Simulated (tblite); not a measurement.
# CH5NOSi (SMILES O[SiH]1CN1) at GFN1-xTB

What is the vertical singlet–triplet gap of CH5NOSi at GFN1-xTB? Input form: a Python script.

The results are computed with tblite 0.8.0.

31 further runs of the same task are left out: 31 set aside as unsound or not needed.

## (1) The structure to begin with

CH5NOSi: 9 atoms, total charge 0, spin state singlet. As SMILES, `O[SiH]1CN1`. The shape is that of a GFN2-xTB optimisation. This is one conformer, not always the lowest.

Bond lengths: O1–Si2 1.619 Å, Si2–C3 1.864 Å, Si2–N4 1.722 Å, C3–N4 1.498 Å, O1–H5 0.954 Å, Si2–H6 1.440 Å, C3–H7 1.085 Å, C3–H8 1.083 Å, N4–H9 1.007 Å. Some angles: O1–Si2–C3 125.1°, O1–Si2–N4 115.4°, C3–Si2–N4 49.2°, Si2–C3–N4 60.5°, Si2–N4–C3 70.3°, O1–Si2–H6 106.0°, C3–Si2–H6 123.5°, N4–Si2–H6 128.6°, Si2–O1–H5 119.6°, Si2–C3–H7 124.9°.

## (2) Energy and gradient at GFN1-xTB

molecule.xyz

```xyz
9
start geometry
O     -1.884240    -0.399570     0.785650
Si    -0.770510    -0.018660    -0.325990
C      0.897950     0.725910     0.041320
N      0.769920    -0.758900    -0.112150
H     -1.610320    -0.786270     1.613890
H     -1.493370     0.215560    -1.548940
H      1.247790     1.006970     1.028650
H      1.443960     1.242420    -0.738510
H      1.398820    -1.227470    -0.743920
```

calc.py

```python
# GFN1-xTB energy and gradient
import json
import numpy as np
from tblite.interface import Calculator
from tblite.interface import symbols_to_numbers

symbols = list(map(str, np.loadtxt("molecule.xyz", skiprows=2, usecols=0, dtype=str, ndmin=1)))
numbers = np.array(symbols_to_numbers(symbols))
positions = np.loadtxt("molecule.xyz", skiprows=2, usecols=(1, 2, 3), ndmin=2) / 0.52917721

calc = Calculator("GFN1-xTB", numbers, positions, charge=0, uhf=0)
calc.set("accuracy", 0.1)
calc.add("spin-polarization", 1.0)
result = calc.singlepoint()

print(f"Energy: {result.get('energy') * 27.211386:.8f} eV")
eps = np.atleast_2d(result.get("orbital-energies")) * 27.211386
occ = np.atleast_2d(result.get("orbital-occupations"))
filled = occ.sum(axis=0) if eps.shape[0] == 1 else occ[0]
homo = np.nonzero(filled > 0.5)[0].max()
print(f"HOMO {eps[0, homo]:.4f} eV")
if homo + 1 < eps.shape[1]:
    print(f"LUMO {eps[0, homo + 1]:.4f} eV, gap {eps[0, homo + 1] - eps[0, homo]:.4f} eV")
mu = result.get("dipole") * 2.541746
print(f"dipole: {np.linalg.norm(mu):.4f} D, components " + " ".join(f"{c:.4f}" for c in mu))
q = result.get("charges")
g = result.get("gradient")
print("atom     charge      dE/dx        dE/dy        dE/dz   (Eh/bohr)")
for i, s in enumerate(symbols):
    print(f"{s:<2}{i + 1:<3} {q[i]:9.4f} {g[i, 0]:12.7f} {g[i, 1]:12.7f} {g[i, 2]:12.7f}")
print(f"gradient norm {np.linalg.norm(g):.6f} Eh/bohr")
out = {k: np.asarray(result.get(k)).tolist() for k in ("energy", "gradient", "charges", "dipole", "orbital-energies", "orbital-occupations")}
out.update(symbols=symbols, positions=(positions * 0.529177210903).tolist())
json.dump(out, open("results.json", "w"))
```

Launch:

```
$ python calc.py
```

What it wrote:

```text
------------------------------------------------------------
  cycle        total energy    energy error   density error
------------------------------------------------------------
      1     -14.44997877429  -1.4586624E+01   4.6222130E-01
      2     -14.59539291886  -1.4541414E-01   2.3455655E-01
      3     -14.59490422243   4.8869643E-04   9.3454791E-02
      4     -14.60003554654  -5.1313241E-03   2.7889993E-02
      5     -14.60312113301  -3.0855865E-03   5.8335947E-03
      6     -14.60325159710  -1.3046409E-04   1.1959440E-03
      7     -14.60325545119  -3.8540900E-06   4.6753710E-04
      8     -14.60325636026  -9.0906619E-07   7.9909840E-05
      9     -14.60325638468  -2.4420331E-08   1.1246633E-05
     10     -14.60325638505  -3.6553338E-10   1.0017400E-05
     11     -14.60325638547  -4.2013326E-10   1.7839575E-06
------------------------------------------------------------

 total:                                   0.007 sec
Energy: -397.37484636 eV
HOMO -10.0591 eV
LUMO -4.5989 eV, gap 5.4602 eV
dipole: 0.6945 D, components 0.5540 -0.4180 -0.0258
atom     charge      dE/dx        dE/dy        dE/dz   (Eh/bohr)
O 1     -0.5031   -0.0096487    0.0003318    0.0008056
Si2      0.4000   -0.0002266   -0.0042737   -0.0024094
C 3     -0.0203    0.0152424   -0.0212620    0.0005237
N 4     -0.4429    0.0111889    0.0247811    0.0144508
H 5      0.3733    0.0094285    0.0012836   -0.0050347
H 6     -0.0270   -0.0026037    0.0024639   -0.0033262
H 7      0.0136   -0.0055965   -0.0008866   -0.0029498
H 8      0.0094   -0.0090190   -0.0003320    0.0021113
H 9      0.1969   -0.0087653   -0.0021062   -0.0041714
gradient norm 0.046000 Eh/bohr
```

It took 0.18 s on 1 thread of Intel Xeon at 2.70GHz, shared host.

## (3) The triplet at the same level

input.xyz

```xyz
9
start geometry
O     -1.884240    -0.399570     0.785650
Si    -0.770510    -0.018660    -0.325990
C      0.897950     0.725910     0.041320
N      0.769920    -0.758900    -0.112150
H     -1.610320    -0.786270     1.613890
H     -1.493370     0.215560    -1.548940
H      1.247790     1.006970     1.028650
H      1.443960     1.242420    -0.738510
H      1.398820    -1.227470    -0.743920
```

script.py

```python
import json
import numpy as np
from tblite.interface import Calculator
from tblite.interface import symbols_to_numbers

symbols = list(map(str, np.loadtxt("input.xyz", skiprows=2, usecols=0, dtype=str, ndmin=1)))
numbers = np.array(symbols_to_numbers(symbols))
positions = np.loadtxt("input.xyz", skiprows=2, usecols=(1, 2, 3), ndmin=2) / 0.5291772

xtb = Calculator("GFN1-xTB", numbers, positions, charge=0, uhf=2)
xtb.set("verbosity", 0)
xtb.set("accuracy", 0.1)
xtb.add("spin-polarization", 1.0)
sp = xtb.singlepoint()

print(f"Energy: {sp.get('energy') * 27.211386:.8f} eV")
eps = np.atleast_2d(sp.get("orbital-energies")) * 27.211386
occ = np.atleast_2d(sp.get("orbital-occupations"))
filled = occ.sum(axis=0) if eps.shape[0] == 1 else occ[0]
homo = np.nonzero(filled > 0.5)[0].max()
print("  MO   occupation   energy/eV")
for i in range(max(0, homo - 4), min(eps.shape[1], homo + 5)):
    print(f"{i + 1:4d} {filled[i]:10.4f} {eps[0, i]:12.4f}")
mu = sp.get("dipole") * 2.541746
print(f"dipole: {np.linalg.norm(mu):.4f} D, components " + " ".join(f"{c:.4f}" for c in mu))
q = sp.get("charges")
g = sp.get("gradient")
print("atom     charge      dE/dx        dE/dy        dE/dz   (Eh/bohr)")
for i, s in enumerate(symbols):
    print(f"{s:<2}{i + 1:<3} {q[i]:9.4f} {g[i, 0]:12.7f} {g[i, 1]:12.7f} {g[i, 2]:12.7f}")
print(f"gradient norm {np.linalg.norm(g):.6f} Eh/bohr")
out = {k: np.asarray(sp.get(k)).tolist() for k in ("energy", "gradient", "charges", "dipole", "orbital-energies", "orbital-occupations")}
out.update(symbols=symbols, positions=(positions * 0.529177210903).tolist())
json.dump(out, open("results.json", "w"))
```

Launch:

```
$ python script.py
```

What it wrote:

```text
Energy: -391.76121265 eV
  MO   occupation   energy/eV
   9     1.0000     -13.5797
  10     1.0000     -12.8836
  11     1.0000     -12.0039
  12     1.0000     -10.9862
  13     0.9617      -4.6237
  14     0.0383      -4.4570
  15     0.0000      -3.4634
  16     0.0000      -2.9727
  17     0.0000      -2.2197
dipole: 5.2931 D, components 4.7862 -2.2429 0.2811
atom     charge      dE/dx        dE/dy        dE/dz   (Eh/bohr)
O 1     -0.5093   -0.0010889    0.0289362   -0.0183557
Si2      0.2814    0.1068352   -0.0634715    0.0271813
C 3      0.0468   -0.0969552    0.0242877   -0.0070699
N 4     -0.3266   -0.0197550   -0.0160235   -0.0132134
H 5      0.3258    0.0104769    0.0044918   -0.0068106
H 6     -0.0508   -0.0014987    0.0301714    0.0132494
H 7      0.0292    0.0087813   -0.0023782   -0.0030667
H 8     -0.0029   -0.0046384    0.0007717    0.0007497
H 9      0.2065   -0.0021572   -0.0067856    0.0073358
gradient norm 0.172343 Eh/bohr
```

Run time: 0.23 s. Hardware: 1 thread of Intel Xeon at 2.70GHz, shared host.

## (4) Summary of results

At GFN1-xTB:

| quantity | value |
| --- | --- |
| singlet: total energy | -14.60326 Eh |
| singlet: dipole moment | 0.69 D |
| singlet: HOMO energy | -10.06 eV |
| singlet: LUMO energy | -4.60 eV |
| singlet: HOMO–LUMO gap | 5.46 eV |
| singlet: largest force on an atom | 1.583 eV/Å |
| triplet: total energy | -14.39696 Eh |
| triplet: dipole moment | 5.29 D |
| triplet: HOMO energy (as the program lists it) | -4.62 eV |
| triplet: LUMO energy (as the program lists it) | -4.46 eV |
| triplet: largest force on an atom | 6.541 eV/Å |
| vertical energy of the triplet above the singlet | 5.614 eV |

In words: At this shape the triplet lies 5.61 eV (542 kJ/mol) above the singlet. The largest force (singlet) is 1.58 eV/Å: the shape isn't a stationary point for this species at this level.
